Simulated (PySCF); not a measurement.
# Ni₂F⁺: relaxation and vibrations of the triplet

Aim: relax Ni₂F⁺ as a triplet from a hand-made linear geometry, check by its vibrations whether the end is a minimum, and collect its spectrum and constants.

Computed with PySCF 2.14.0. Level: PBE0, basis F def2-SVP, Ni def2-SVP, no relativity, density fitting.

## Step 1: Starting geometry

3 atoms, charge 1, spin multiplicity 3.

Bond lengths: F1–Ni2 1.705 Å, F1–Ni3 1.705 Å. Angles: Ni2–F1–Ni3 180.0°.

Coordinates in bohr (charge 1 multiplicity 3):
```
F     0.0000    0.0000    0.0000
Ni    0.0000    0.0000    3.2224
Ni    0.0000    0.0000   -3.2224
```

## Step 2: Finding the electronic state

One driver script runs all steps and calls PySCF; scf.py shows how it sets up the SCF of each step. The optimiser is the driver's own. After this first run the driver tries any further starts and a stability analysis.

Input file scf.py:

```python
from pyscf import gto, scf, dft
mol = gto.M(atom='''
F      0.000000     0.000000     0.000000
Ni     0.000000     0.000000     1.705200
Ni     0.000000     0.000000    -1.705200''',
    basis={'F': 'def2-SVP', 'Ni': 'def2-SVP'},
    charge=1, spin=2)
mf = dft.UKS(mol, xc='PBE0')
mf.grids.atom_grid = (50, 194)
aux = {'F': 'def2-universal-JKFIT', 'Ni': 'def2-universal-JKFIT'}
mf = mf.density_fit(auxbasis=aux)
mf.conv_tol = 1e-08
mf.diis_space = 10
mf.max_cycle = 60
mf.init_guess = 'minao'
mf.verbose = 4
mf.kernel()
```

Launch:

```bash
OMP_NUM_THREADS=2 python axn.py task.json out
```

Output:

```text
init E= -3114.03332124965
[... the frontier-level lines of each cycle are left out ...]
cycle= 1 E= -3080.56787937811  delta_E= 33.5  |g|= 3.81  |ddm|= 16.3
cycle= 2 E= -3096.94242031729  delta_E= -16.4  |g|= 4.92  |ddm|= 15.4
cycle= 3 E= -3106.32284051618  delta_E= -9.38  |g|= 4.17  |ddm|= 4.34
cycle= 4 E= -3107.02529771742  delta_E= -0.702  |g|= 4.12  |ddm|= 0.414
cycle= 5 E= -3106.40501737932  delta_E= 0.62  |g|=  4.2  |ddm|= 0.152
cycle= 6 E= -3107.18351889928  delta_E= -0.779  |g|= 4.08  |ddm|= 0.283
cycle= 7 E= -3107.30265521356  delta_E= -0.119  |g|= 4.06  |ddm|= 0.0482
cycle= 8 E= -3107.41206258095  delta_E= -0.109  |g|= 4.04  |ddm|= 0.041
cycle= 9 E= -3107.59318608464  delta_E= -0.181  |g|= 4.01  |ddm|= 0.105
cycle= 10 E= -3107.62424081626  delta_E= -0.0311  |g|= 4.01  |ddm|= 0.0176
cycle= 11 E= -3107.6228600817  delta_E= 0.00138  |g|= 4.01  |ddm|= 0.129
cycle= 12 E= -3113.73824867665  delta_E= -6.12  |g|= 2.01  |ddm|= 1.95
cycle= 13 E= -3112.97120080285  delta_E= 0.767  |g|= 2.54  |ddm|=  1.5
cycle= 14 E= -3114.12137255427  delta_E= -1.15  |g|= 1.74  |ddm|= 0.475
cycle= 15 E= -3114.95985647608  delta_E= -0.838  |g|= 0.523  |ddm|= 0.696
cycle= 16 E= -3115.0638732919  delta_E= -0.104  |g|= 0.0581  |ddm|= 0.441
cycle= 17 E= -3115.06870665287  delta_E= -0.00483  |g|= 0.068  |ddm|= 0.192
cycle= 18 E= -3115.07106511815  delta_E= -0.00236  |g|= 0.0623  |ddm|= 0.107
cycle= 19 E= -3115.07125300424  delta_E= -0.000188  |g|= 0.0695  |ddm|= 0.0599
cycle= 20 E= -3115.07633010397  delta_E= -0.00508  |g|= 0.00992  |ddm|= 0.31
cycle= 21 E= -3115.07655365028  delta_E= -0.000224  |g|= 0.0146  |ddm|= 0.0393
cycle= 22 E= -3115.07718736591  delta_E= -0.000634  |g|= 0.00811  |ddm|= 0.0843
cycle= 23 E= -3115.07783457307  delta_E= -0.000647  |g|= 0.0127  |ddm|= 0.134
cycle= 24 E= -3115.07807122077  delta_E= -0.000237  |g|= 0.00346  |ddm|= 0.0483
cycle= 25 E= -3115.07823213702  delta_E= -0.000161  |g|= 0.00671  |ddm|= 0.0747
cycle= 26 E= -3115.07825056361  delta_E= -1.84e-05  |g|= 0.0122  |ddm|= 0.0198
cycle= 27 E= -3115.07824711905  delta_E= 3.44e-06  |g|= 0.00418  |ddm|= 0.0229
cycle= 28 E= -3115.07825650567  delta_E= -9.39e-06  |g|= 0.000448  |ddm|= 0.0233
cycle= 29 E= -3115.07825700486  delta_E= -4.99e-07  |g|= 0.000195  |ddm|= 0.00484
cycle= 30 E= -3115.07825704696  delta_E= -4.21e-08  |g|= 0.000117  |ddm|= 0.00141
cycle= 31 E= -3115.07825718588  delta_E= -1.39e-07  |g|= 0.000142  |ddm|= 0.00167
cycle= 32 E= -3115.07825705422  delta_E= 1.32e-07  |g|= 0.000114  |ddm|= 0.00129
cycle= 33 E= -3115.07825705461  delta_E= -3.94e-10  |g|= 4.37e-05  |ddm|= 0.000577
Extra cycle  E= -3115.07825692341  delta_E= 1.31e-07  |g|= 0.000574  |ddm|= 0.000514
SCF not converged.
init E= -3114.03332124965
cycle= 1 E= -3080.56787937811  delta_E= 33.5  |g|= 3.81  |ddm|= 16.3
cycle= 2 E= -3096.94242031729  delta_E= -16.4  |g|= 4.92  |ddm|= 15.4
cycle= 3 E= -3113.29454712673  delta_E= -16.4  |g|= 2.12  |ddm|= 5.58
cycle= 4 E= -3104.37785100815  delta_E= 8.92  |g|= 3.41  |ddm|= 3.36
cycle= 5 E= -3114.12734554543  delta_E= -9.75  |g|= 1.68  |ddm|= 2.69
cycle= 6 E= -3114.5246654447  delta_E= -0.397  |g|= 1.39  |ddm|= 1.83
cycle= 7 E= -3114.92323293827  delta_E= -0.399  |g|= 0.831  |ddm|= 1.18
cycle= 8 E= -3114.95568228862  delta_E= -0.0324  |g|= 0.72  |ddm|= 0.778
cycle= 9 E= -3115.0601693572  delta_E= -0.104  |g|= 0.466  |ddm|= 0.618
cycle= 10 E= -3115.07168567444  delta_E= -0.0115  |g|= 0.436  |ddm|= 0.597
cycle= 11 E= -3115.12418012861  delta_E= -0.0525  |g|= 0.0933  |ddm|= 0.319
cycle= 12 E= -3115.11736141845  delta_E= 0.00682  |g|= 0.187  |ddm|= 0.171
cycle= 13 E= -3115.12698627498  delta_E= -0.00962  |g|= 0.0387  |ddm|= 0.091
cycle= 14 E= -3115.12670766136  delta_E= 0.000279  |g|= 0.0595  |ddm|= 0.0668
cycle= 15 E= -3115.12792577396  delta_E= -0.00122  |g|= 0.0138  |ddm|= 0.0426
cycle= 16 E= -3115.12812361517  delta_E= -0.000198  |g|= 0.0214  |ddm|= 0.0434
cycle= 17 E= -3115.12774470767  delta_E= 0.000379  |g|= 0.0548  |ddm|= 0.0667
cycle= 18 E= -3115.12859534365  delta_E= -0.000851  |g|= 0.00534  |ddm|= 0.034
cycle= 19 E= -3115.12878139194  delta_E= -0.000186  |g|= 0.0077  |ddm|= 0.0341
cycle= 20 E= -3115.12890609153  delta_E= -0.000125  |g|= 0.0089  |ddm|= 0.0286
SCF not converged.
init E= -3115.12890609153
cycle= 1 E= -3115.12893696239  delta_E= -3.09e-05  |g|= 0.017  |ddm|= 0.0229
cycle= 2 E= -3115.12887084411  delta_E= 6.61e-05  |g|= 0.0257  |ddm|= 0.0249
cycle= 3 E= -3115.12909008807  delta_E= -0.000219  |g|= 0.00315  |ddm|= 0.0157
cycle= 4 E= -3115.12912382016  delta_E= -3.37e-05  |g|= 0.00424  |ddm|= 0.0102
cycle= 5 E= -3115.12927872696  delta_E= -0.000155  |g|= 0.00662  |ddm|= 0.0775
cycle= 6 E= -3115.12930809405  delta_E= -2.94e-05  |g|= 0.00139  |ddm|= 0.0214
cycle= 7 E= -3115.12931050498  delta_E= -2.41e-06  |g|= 0.000654  |ddm|= 0.00364
cycle= 8 E= -3115.12931111698  delta_E= -6.12e-07  |g|= 0.000723  |ddm|= 0.00188
cycle= 9 E= -3115.12931163409  delta_E= -5.17e-07  |g|= 0.000575  |ddm|= 0.00191
cycle= 10 E= -3115.1293120802  delta_E= -4.46e-07  |g|= 0.000387  |ddm|= 0.00183
cycle= 11 E= -3115.12931257297  delta_E= -4.93e-07  |g|= 0.000239  |ddm|= 0.00175
cycle= 12 E= -3115.1293128937  delta_E= -3.21e-07  |g|= 0.000178  |ddm|= 0.00112
cycle= 13 E= -3115.12931330568  delta_E= -4.12e-07  |g|= 0.000162  |ddm|= 0.00145
cycle= 14 E= -3115.12931493419  delta_E= -1.63e-06  |g|= 0.000237  |ddm|= 0.00581
cycle= 15 E= -3115.1293151368  delta_E= -2.03e-07  |g|= 0.000161  |ddm|= 0.000686
cycle= 16 E= -3115.12931849615  delta_E= -3.36e-06  |g|= 0.000485  |ddm|= 0.0123
cycle= 17 E= -3115.12932005924  delta_E= -1.56e-06  |g|= 0.000236  |ddm|= 0.00552
cycle= 18 E= -3115.12932201475  delta_E= -1.96e-06  |g|= 0.000294  |ddm|= 0.00725
cycle= 19 E= -3115.12933297969  delta_E= -1.1e-05  |g|= 0.00206  |ddm|= 0.0479
cycle= 20 E= -3115.12933615582  delta_E= -3.18e-06  |g|= 0.000591  |ddm|= 0.00953
cycle= 21 E= -3115.12934276522  delta_E= -6.61e-06  |g|= 0.00193  |ddm|= 0.0366
cycle= 22 E= -3115.12934520296  delta_E= -2.44e-06  |g|= 0.00132  |ddm|= 0.0108
cycle= 23 E= -3115.12934642387  delta_E= -1.22e-06  |g|= 0.00151  |ddm|= 0.00817
cycle= 24 E= -3115.12934510012  delta_E= 1.32e-06  |g|= 0.00135  |ddm|= 0.00882
cycle= 25 E= -3115.12934808187  delta_E= -2.98e-06  |g|= 0.00463  |ddm|= 0.0596
cycle= 26 E= -3115.12934844475  delta_E= -3.63e-07  |g|= 0.00555  |ddm|= 0.0554
cycle= 27 E= -3115.12935349746  delta_E= -5.05e-06  |g|= 0.00329  |ddm|= 0.0129
cycle= 28 E= -3115.12935000306  delta_E= 3.49e-06  |g|= 0.00356  |ddm|= 0.0724
cycle= 29 E= -3115.12935510473  delta_E= -5.1e-06  |g|= 0.00153  |ddm|= 0.0358
cycle= 30 E= -3115.12935586548  delta_E= -7.61e-07  |g|= 0.00129  |ddm|= 0.0206
SCF not converged.
macro= 0  E= -3115.12935631865  delta_E= -4.53167e-07  |g|= 7.61334e-05  2 KF 11 JK
macro= 1  E= -3115.1293563846  delta_E= -6.59547e-08  |g|= 0.000165969  1 KF 5 JK
macro= 2  E= -3115.1293563846  delta_E= 3.18323e-12  |g|= 2.67882e-05  1 KF 2 JK
macro X = 3  E=-3115.1293563846  |g|= 2.67882e-05  total 5 KF 22 JK
converged SCF energy = -3115.1293563846  <S^2> = 2.3366675  2S+1 = 3.216624
```

This step, with its further starts and checks, needed 32 s of wall time on 2 threads of Intel Xeon Platinum 8488C (Sapphire Rapids), shared host.

Energies from each starting density:

| start | energy (Eh) |
| --- | --- |
| the minimal-basis guess | -3115.129356 |
| a thermally smeared density | -3115.117722 |
| a smeared PBE density | -3115.121333 |


No lower solution of this spin turned up from the other starts or in the test of internal stability.

## Step 3: Relaxation: linear start, triplet

The program finds D∞h symmetry in the start, which this walk keeps. Threshold on the gradient: 0.0003 Eh/bohr, with a further test on the energy change.

Changes to scf.py since step 2:

```diff
@@ -15 +14,0 @@
-mf.init_guess = 'minao'
```

Energy and gradient, step by step:

| step | energy (Eh) | change (kJ/mol) | largest symmetric gradient (Eh/bohr) |
| --- | --- | --- | --- |
| 0 | -3115.129356 | 0.00 | 0.05826 |
| 1 | -3115.140895 | -30.29 | 0.01508 |
| 2 | -3115.141976 | -33.13 | 0.00415 |
| 3 | -3115.142076 | -33.39 | 0.00046 |
| 4 | -3115.142077 | -33.40 | 0.00001 |

The walk took 15 s.

It settles in D∞h symmetry, 33.4 kJ/mol below the start, after 4 steps: F–Ni 1.835 Å (×2); Ni–F–Ni 180.0°.

## Step 4: Frequencies

The point is checked on the finer grid, and tightened if its gradient asks for it. The Hessian and the dipole derivatives come from central differences of analytic gradients, with steps of 0.02 bohr.

Changes to scf.py since step 3:

```diff
@@ -3,3 +3,3 @@
-F      0.000000     0.000000     0.000000
-Ni     0.000000     0.000000     1.705200
-Ni     0.000000     0.000000    -1.705200''',
+F     -0.000000    -0.000000     0.000000
+Ni    -0.000000     0.000000     1.836036
+Ni     0.000000    -0.000000    -1.836036''',
@@ -9 +9 @@
-mf.grids.atom_grid = (50, 194)
+mf.grids.atom_grid = (75, 302)
@@ -12 +12 @@
-mf.conv_tol = 1e-08
+mf.conv_tol = 1e-10
```

This SCF starts from the last density.

Log of the central SCF (cycles and frontier levels):

```text
init E= -3115.14184949732
[... the frontier-level lines of each cycle are left out ...]
cycle= 1 E= -3115.14184949729  delta_E= 3.55e-11  |g|= 1.43e-05  |ddm|= 1.74e-05
cycle= 2 E= -3115.14184949709  delta_E= 2.03e-10  |g|= 2.99e-05  |ddm|= 2.65e-05
cycle= 3 E= -3115.14184949734  delta_E= -2.59e-10  |g|= 2.22e-06  |ddm|= 2.11e-05
cycle= 4 E= -3115.14184949736  delta_E= -1.46e-11  |g|= 8.46e-07  |ddm|= 1.8e-05
Extra cycle  E= -3115.14184949736  delta_E=    0  |g|= 1.27e-06  |ddm|= 1.4e-06
converged SCF energy = -3115.14184949736  <S^2> = 2.4382208  2S+1 = 3.2791589
```

The whole step took 38 s.

Geometry: D∞h; F–Ni 1.836 Å (×2); Ni–F–Ni 180.0°.

Modes, for the most abundant isotopes:

```json
{"ω (cm⁻¹)": "33", "IR (km/mol)": "23.3"}
{"ω (cm⁻¹)": "33", "IR (km/mol)": "23.3"}
{"ω (cm⁻¹)": "272", "IR (km/mol)": "0.0"}
{"ω (cm⁻¹)": "668", "IR (km/mol)": "163"}
```

No imaginary mode, so this is a minimum.

Here the density breaks the symmetry of the frame, and no labels are given; pairs that should be degenerate can split.

Properties at this point:

* Dipole moment about the centre of mass: 0.00 D
* Highest occupied level: -10.23 eV
* Lowest empty level: -7.24 eV
* Rotational constants: 0.04316 cm⁻¹
* Zero-point energy: 6.0 kJ/mol
* Principal polarisabilities: 29.1, 29.1, 47.3 bohr³
* Principal traceless quadrupole moments about the centre of mass: -14.67, -14.67, 29.34 D Å
* Entropy at 298.15 K and 1 bar (electronic part: spin only): 307.7 J/(mol K)
* Heat capacity Cp at 298.15 K: 56.6 J/(mol K)
* Enthalpy at 298.15 K above 0 K: 14.78 kJ/mol
* Rotational symmetry number: 2
* Spin squared ⟨S²⟩: 2.438

Populations by atom (charges in e):

```tsv
atom	Mulliken	Löwdin	polar tensor	spin (Mulliken)	Mayer order to F1
F1	-0.50	-0.28	-0.83	0.03	–
Ni2,3	0.75	0.64	0.91	0.98	0.46
```

Mulliken populations on F1: s 3.91, p 5.58, d 0.00.

## Step 5: Density, ELF, potential and orbitals

The plane holds F1 at (0.00, 0.00), Ni2 at (1.84, 0.00), Ni3 at (-1.84, 0.00) Å. Columns run from x = -3.75 to 4.05 Å, rows from y = 2.25 (top) to -1.95 Å, in steps of 0.3 Å.

Density (cut at 5 e/Å³):

Ten steps from '0' (0.000 e/Å³) to '9' (5.000 e/Å³), finer at the low end (step k begins (100^(k/10) - 1)/99 of the way up):
```
000000000000000000000000000
000000000000000000000000000
000000000000000000000000000
000001111001111001111000000
000012332222332222332100000
000135665335665335665310000
000259998557997558999520000
000279999669999669999720000
000279999669999669999720000
000259998557997558999520000
000135665335665335665310000
000012332222332222332100000
000001111001111001111000000
000000000000000000000000000
000000000000000000000000000
```

ELF (0 where the density is under 0.005 e/Å³):

Ten even steps from '0' (0.00) to '9' (0.86):
```
000000000000000000000000000
000000220000000000220000000
000001110000000000111000000
000001110001111000111000000
000011111014554101111100000
000012221027997201222100000
000026775049999405776200000
000028237159229517328200000
000028237159229517328200000
000026775049999405776200000
000012221027997201222100000
000011111014554101111100000
000001110001111000111000000
000001110000000000111000000
000000220000000000220000000
```

Lowest empty orbital at -7.24 eV (sign arbitrary; one member if degenerate):

Ten even steps from '0' (-0.17 Å^-3/2) to '9' (0.22 Å^-3/2):
```
445555555555555555555555444
555556655555555555566555554
555666666655555566666665554
566777776665555666777776655
567788777665555667778877655
677898777654334567778987765
678997137753113577317998765
678995037752002577305998765
678995037752002577305998765
678997137753113577317998765
677898777654334567778987765
567788777665555667778877655
566777776665555666777776655
555666666655555566666665554
555556655555555555566555554
```

Along F1–Ni2 (1.836 Å) the density is least, 0.64 e/Å³, about 0.92 Å from F1; ELF there is 0.08.

Making the fields took 1.9 s.

## Step 6: Outcome

| quantity | value |
| --- | --- |
| minimum | triplet, D∞h |
| geometry | F–Ni 1.836 Å (×2); Ni–F–Ni 180.0° |
| wavenumbers (cm⁻¹) | 33, 33, 272, 668 |
| dipole moment (centre of mass) | 0.00 D |
| highest occupied, lowest empty level (either spin) | -10.23, -7.24 eV |
| polar-tensor charge of F1 | -0.83 e |
| zero-point energy | 6.0 kJ/mol |
| entropy at 298.15 K | 307.7 J/(mol K) |
| ⟨S²⟩ | 2.438 |

The linear start keeps its D∞h symmetry and ends in a minimum. The determinant is spin-contaminated (⟨S²⟩ = 2.44 against 2.00), so it is no pure spin state. In the infrared the band at 668 cm⁻¹ leads. Other starts or spin states, not run here, may lie lower. The determinant is spin-contaminated (⟨S²⟩ = 2.44, pure value 2.00). The SCF density has lower symmetry than the nuclear frame. One determinant may miss the lowest occupation of an open d or f shell.

The search up to here needed 85 s of wall time on 2 threads of Intel Xeon Platinum 8488C (Sapphire Rapids), shared host.
